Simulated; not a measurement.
# GePbSe2: how the settings move a single-point run

How sensitive is a single-point run of GePbSe2 to its settings? A reference run comes first, then two runs with altered input. The cell is built on a prototype (ordering on rocksalt) and needn't be the phase found in nature.

Computed with an electronic-structure code (reference: DFT, HSE06, plane waves, PAW, unless a step's input says otherwise).

5 further runs of the same task are left out: 5 that didn't finish.

### Step 1. Starting point

The structure is tetragonal, space group P4/mmm (No. 123). The conventional cell has a = 4.195 Å, b = 4.195 Å, c = 5.945 Å, α = 90.00°, β = 90.00°, γ = 90.00°. Ge (site symmetry 4/mmm) is surrounded by 6 Se at 2.97 Å. Se (site symmetry 4/mmm) has 4 Pb at 2.97 Å and 2 Ge at 2.97 Å as nearest neighbours. Around Pb (site symmetry 4/mmm) lie 6 Se at 2.97 Å. Se (site symmetry 4/mmm) is surrounded by 4 Ge at 2.97 Å and 2 Pb at 2.97 Å.

Structure file:

```xyz
4
Lattice="4.1950 0.0000 0.0000 0.0000 4.1950 0.0000 0.0000 0.0000 5.9454" Properties=species:S:1:pos:R:3 pbc="T T T"
Ge    0.0000    0.0000    0.0000
Se    0.0000    0.0000    2.9727
Pb    2.0975    2.0975    2.9727
Se    2.0975    2.0975    0.0000
```

### Step 2. Baseline

Contents of input.yaml:

```yaml
crystal:
  lattice:
    - [4.1949806651, 0.0, 0.0]
    - [0.0, 4.1949806651, 0.0]
    - [0.0, 0.0, 5.9453812592]
  atoms:
    - { symbol: Ge, position: [0.0, 0.0, 0.0] }
    - { symbol: Se, position: [0.0, 0.0, 0.5] }
    - { symbol: Pb, position: [0.5, 0.5, 0.5] }
    - { symbol: Se, position: [0.5, 0.5, 0.0] }
kpoints:
  mp_grid: { grid: [4, 4, 2] }
hamiltonian:
  xc: hse06
scf:
  occupations: { method: fermi_dirac, width: 0.02 }
  n_extra_bands: 5
output:
  forces: true
  stress: true
  eigenvalues: true
```

Command:

```console
$ dft run input.yaml --threads 4 --pin off --max-ram 3686MiB --backend cpu --events-out ev --progress --plain --runs-dir out
```

Log, cut to the lines that bear on the results:

```text
Warning: output.stress: scf.convergence.dr2_threshold = 1e-7 eV (the SCF's general default) is looser than the 4e-10 eV advised for a printed stress (1e-10 eV for each atom of the cell: 4). What an SCF threshold leaves in a stress goes as its square root, and in the free energy as the [...]
Warning: output.stress: scf.exx.energy_threshold = 1e-6 eV is looser than the 4e-8 eV advised for a stress under a hybrid functional (1e-8 eV for each atom of the cell: 4). Every SCF of the exchange loop can meet its threshold on dr2 while the loop round them stops early: no threshold on [...]
Warning: RAYON_NUM_THREADS=4 ignored (pool sized by the plan → 4); use --threads N
scf.n_extra_bands = 5 over 30 filled bands (N_el = 60.0): the run solves 35 bands
[...]
Pseudopotentials: kind: paw
Pseudopotential: Ge, paw, valence charge 14, recommended cutoff 420 eV (normal), Ge.paw
Pseudopotential: Se, paw, valence charge 16, recommended cutoff 420 eV (normal), Se.paw
Pseudopotential: Pb, paw, valence charge 14, recommended cutoff 420 eV (normal), Pb.paw
Functional definition: HSE06
[...]
Crystal: 4 atoms, lattice volume = 104.626 Å³
Basis set: ecut = 420 eV, 1999 PW (Γ), exchange–correlation on 60×60×80 points (8 copies of the dense FFT grid, shifted against one another)
Bands: 35, of which v1, the nominal top of the filled ones, is band 30 counted from 1 (29 counted from 0)
Symmetry: 16 space group operations
Space group: P4/mmm (ITA 123), of the structure as read, at distance tolerance 4.7e-5 Å
k-points: 12 of 32
[...]
SCF iter   1: F=—  HF=-27140.402309 eV  |F-HF|=—  |Δ(HF+E_count)|=         —  Δρ=3.65e-3  dr2=1.85e-2  ethr=1.77e-3  ⟨swp⟩=5.9  Hψ=1556  notcnv=0
[...]
Frozen-core exchange: fock
[...]
SCF 2 stopped early in 7 iterations: F = -27147.629902 eV  dr2 = 1.46e-5
hybrid outer 1: dexx = +2.072e-2 eV, tail = 1.75e-4 eV
[...]
Frozen-core exchange: fock
[...]
SCF iter   8: F=-27147.629853 eV  HF=-27147.629853 eV  |F-HF|=9.09e-10  |Δ(HF+E_count)|=   6.12e-9  Δρ=7.71e-7  dr2=9.58e-10  ethr=5.96e-11  ⟨swp⟩=3.1  Hψ=842  notcnv=0
[...]
hybrid outer 2: dexx = +1.695e-6 eV, tail = 5.72e-8 eV, Δε = 5.05e-3 eV (about 1.80e-4 eV left of the loop's levels)
hybrid SCF converged: 2 outer / 15 inner (+9 warm-up), last move |dexx| = 1.69e-6 eV, tail = 5.72e-8 eV
Stability not checked: this state was not tested for a lower state beside it, because the functional holds exact exchange (a hybrid, or Hartree-Fock), whose exchange loop this test does not read (fock_operator; see scf.lower_state_search)
Free energy (F): -27147.629853 eV
Frozen-core exchange: fock
[...]
E sigma→0 (E₀):  -27147.628117 eV
Entropy (-TS):   -0.003473 eV (-0.868 meV/atom)
Fermi energy:    9.013878 eV
[...]
--- Forces (eV/Å), atoms counted from 1 ---
  atom   1  Ge    -0.00000000    -0.00000000     0.00000000
  atom   2  Se     0.00000000     0.00000000     0.00000000
  atom   3  Pb     0.00000000     0.00000000     0.00000000
  atom   4  Se    -0.00000000     0.00000000     0.00000000
[...]
--- Stress (GPa, compression-positive) ---
       -1.672423       0.000000       0.000000
        0.000000      -1.672423       0.000000
        0.000000       0.000000       4.706931
  P = ⅓ Tr σ = 0.4540 GPa (4.540 kbar)
--- Band table (eV; the first three rows and the last of 12) ---
[...]
```

Run time: 31 s. Hardware: 4 threads of an x86-64 CPU, shared host; peak memory 1.5 GiB.

### Step 3. Variant: mp_grid.grid [4, 4, 4], xc r2scan

input.yaml, as its differences from that of step 2:

```diff
@@ -11,5 +11,5 @@
 kpoints:
-  mp_grid: { grid: [4, 4, 2] }
+  mp_grid: { grid: [4, 4, 4] }
 hamiltonian:
-  xc: hse06
+  xc: r2scan
 scf:
```

Command:

```console
$ dft run input.yaml --threads 4 --pin off --max-ram 3686MiB --backend cpu --events-out ev --progress --plain --runs-dir out
```

Log, cut to the lines that bear on the results:

```text
Warning: RAYON_NUM_THREADS=4 ignored (pool sized by the plan → 4); use --threads N
scf.n_extra_bands = 5 over 30 filled bands (N_el = 60.0): the run solves 35 bands
[...]
Pseudopotentials: kind: paw
Pseudopotential: Ge, paw, valence charge 14, recommended cutoff 500 eV (meta_gga), Ge.paw
Pseudopotential: Se, paw, valence charge 16, recommended cutoff 500 eV (meta_gga), Se.paw
Pseudopotential: Pb, paw, valence charge 14, recommended cutoff 500 eV (meta_gga), Pb.paw
Functional definition: r2SCAN
[...]
Crystal: 4 atoms, lattice volume = 104.626 Å³
Basis set: ecut = 500 eV, 2701 PW (Γ), exchange–correlation on 128×128×180 points (64 copies of the dense FFT grid, shifted against one another)
Bands: 35, of which v1, the nominal top of the filled ones, is band 30 counted from 1 (29 counted from 0)
Symmetry: 16 space group operations
[...]
SCF iter   1: F=—  HF=-27181.297312 eV  |F-HF|=—  |Δ(HF+E_count)|=         —  Δρ=5.92e-3  dr2=3.73e-2  dr2_τ=5.03e-3  ethr=1.77e-3  ⟨swp⟩=7.2  Hψ=2516  notcnv=0
[...]
SCF iter   6: F=-27181.301524 eV  HF=-27181.301524 eV  |F-HF|=7.89e-8  |Δ(HF+E_count)|=   2.78e-7  Δρ=1.19e-5  dr2=7.97e-8  dr2_τ=2.97e-9  ethr=1.67e-10  ⟨swp⟩=9.3  Hψ=2821  notcnv=0
[...]
SCF converged after 6 iterations
Free energy (F): -27181.301524 eV
[...]
E sigma→0 (E₀):  -27181.300793 eV
Entropy (-TS):   -0.001463 eV (-0.366 meV/atom)
Fermi energy:    9.000354 eV
[...]
--- Forces (eV/Å), atoms counted from 1 ---
  atom   1  Ge    -0.00000000     0.00000000     0.00000000
  atom   2  Se    -0.00000000    -0.00000000     0.00000000
  atom   3  Pb     0.00000000     0.00000000     0.00000000
  atom   4  Se     0.00000000     0.00000000     0.00000000
[...]
--- Stress (GPa, compression-positive) ---
        0.041363       0.000000       0.000000
        0.000000       0.041363       0.000000
        0.000000       0.000000      -0.648313
  P = ⅓ Tr σ = -0.1885 GPa (-1.885 kbar)
--- Band table (eV; the first three rows and the last of 18) ---
[...]
```

Run time: 3.8 s. Hardware: 4 threads of an x86-64 CPU, shared host; peak memory 0.7 GiB.

Total energies don't compare across a change of functional; the pressure goes from 0.5 to -0.2 GPa and the mesh shows a spacing of 0.07 eV at the Fermi level, which on a coarse mesh need not be a gap. The k-point mesh changed too. Cost: 6 SCF cycles against 24, 3.8 s against 31 s.

### Step 4. Changed: exchange pbe, correlation pbe, coeff 0.3, omega 0.2078

input.yaml, as its differences from that of step 2:

```diff
@@ -13,3 +13,6 @@
 hamiltonian:
-  xc: hse06
+  xc:
+    exchange: pbe
+    correlation: pbe
+    exx: { coeff: 0.3, omega: 0.2078 }
 scf:
```

Command:

```console
$ dft run input.yaml --threads 4 --pin off --max-ram 3686MiB --backend cpu --events-out ev --progress --plain --runs-dir out
```

Log, cut to the lines that bear on the results:

```text
Warning: output.stress: scf.convergence.dr2_threshold = 1e-7 eV (the SCF's general default) is looser than the 4e-10 eV advised for a printed stress (1e-10 eV for each atom of the cell: 4). What an SCF threshold leaves in a stress goes as its square root, and in the free energy as the [...]
Warning: output.stress: scf.exx.energy_threshold = 1e-6 eV is looser than the 4e-8 eV advised for a stress under a hybrid functional (1e-8 eV for each atom of the cell: 4). Every SCF of the exchange loop can meet its threshold on dr2 while the loop round them stops early: no threshold on [...]
Warning: RAYON_NUM_THREADS=4 ignored (pool sized by the plan → 4); use --threads N
scf.n_extra_bands = 5 over 30 filled bands (N_el = 60.0): the run solves 35 bands
[...]
Pseudopotentials: kind: paw
Pseudopotential: Ge, paw, valence charge 14, recommended cutoff 420 eV (normal), Ge.paw
Pseudopotential: Se, paw, valence charge 16, recommended cutoff 420 eV (normal), Se.paw
Pseudopotential: Pb, paw, valence charge 14, recommended cutoff 420 eV (normal), Pb.paw
Functional definition: unnamed
[...]
Crystal: 4 atoms, lattice volume = 104.626 Å³
[...]
exact exchange: an outer loop of this run ended on a state whose frontier levels can be filled otherwise, and a further loop was made from that state with electrons moved between them. It converged no lower than the two loops' stops tell apart, in 20 SCF iterations, so its state is not used
hybrid SCF converged: 3 outer / 16 inner (+9 warm-up), last move |dexx| = 1.04e-8 eV, tail = 1.30e-8 eV
Stability not checked: this state was not tested for a lower state beside it, because the functional holds exact exchange (a hybrid, or Hartree-Fock), whose exchange loop this test does not read (fock_operator; see scf.lower_state_search)
Free energy (F): -27149.114481 eV
Frozen-core exchange: fock
[...]
E sigma→0 (E₀):  -27149.113269 eV
Entropy (-TS):   -0.002424 eV (-0.606 meV/atom)
Fermi energy:    9.010171 eV
[...]
--- Forces (eV/Å), atoms counted from 1 ---
  atom   1  Ge    -0.00000000     0.00000000     0.00000000
  atom   2  Se    -0.00000000    -0.00000000     0.00000000
  atom   3  Pb     0.00000000    -0.00000000     0.00000000
  atom   4  Se    -0.00000000    -0.00000000     0.00000000
[...]
--- Stress (GPa, compression-positive) ---
       -1.658457       0.000000       0.000000
        0.000000      -1.658457       0.000000
        0.000000       0.000000       4.839971
  P = ⅓ Tr σ = 0.5077 GPa (5.077 kbar)
--- Band table (eV; the first three rows and the last of 12) ---
[...]
```

Run time: 84 s. Hardware: 4 threads of an x86-64 CPU, shared host; peak memory 1.6 GiB.

After a change of functional the difference of the totals has no physical meaning; the mesh shows a spacing of 0.06 eV at the Fermi level, which on a coarse mesh need not be a gap. Cost: 56 SCF cycles against 24, 84 s against 31 s.

### Step 5. Comparison

| run | ending | energy change | pressure (GPa) | gap (eV) | force (eV/Å) | cycles | time |
| --- | --- | --- | --- | --- | --- | --- | --- |
| reference | converged | - | 0.5 | 0.00 | 0.00 | 24 | 31 s |
| 1: mp_grid.grid [4, 4, 4], xc r2scan | converged | not comparable | -0.2 | 0.07 | 0.00 | 6 | 3.8 s |
| 2: exchange pbe, correlation pbe, coeff 0.3, omega 0.2078 | converged | not comparable | 0.5 | 0.06 | 0.00 | 56 | 84 s |

Residual by cycle in the longest SCF loop of each run; runs are numbered as in the table. The quantity is the density residual dr2, in eV.

| cycle | reference | run 1 | run 2 |
| --- | --- | --- | --- |
| 1 | 0.0185 | 0.0373 | 0.0248 |
| 2 | 0.00233 | 0.0101 | 0.0307 |
| 3 | 4.8e-4 | 2.1e-4 | 1.3e-4 |
| 5 | 5.6e-6 | 1.1e-6 | 0.00301 |
| 6 | 9.0e-7 | 8.0e-8 | 0.0117 |
| 7 | 6.5e-8 | - | 0.00844 |
| 8 | 5.4e-9 | - | 7.9e-4 |
| 9 | 1.3e-10 | - | 4.8e-4 |
| 10 | - | - | 6.0e-4 |
| 12 | - | - | 3.6e-5 |
| 13 | - | - | 1.1e-5 |
| 14 | - | - | 1.7e-6 |

**Reading.** Of the variants the dearest is «exchange pbe, correlation pbe, coeff 0.3, omega 0.2078» (84 s), the cheapest «mp_grid.grid [4, 4, 4], xc r2scan» (3.8 s), on a shared host.
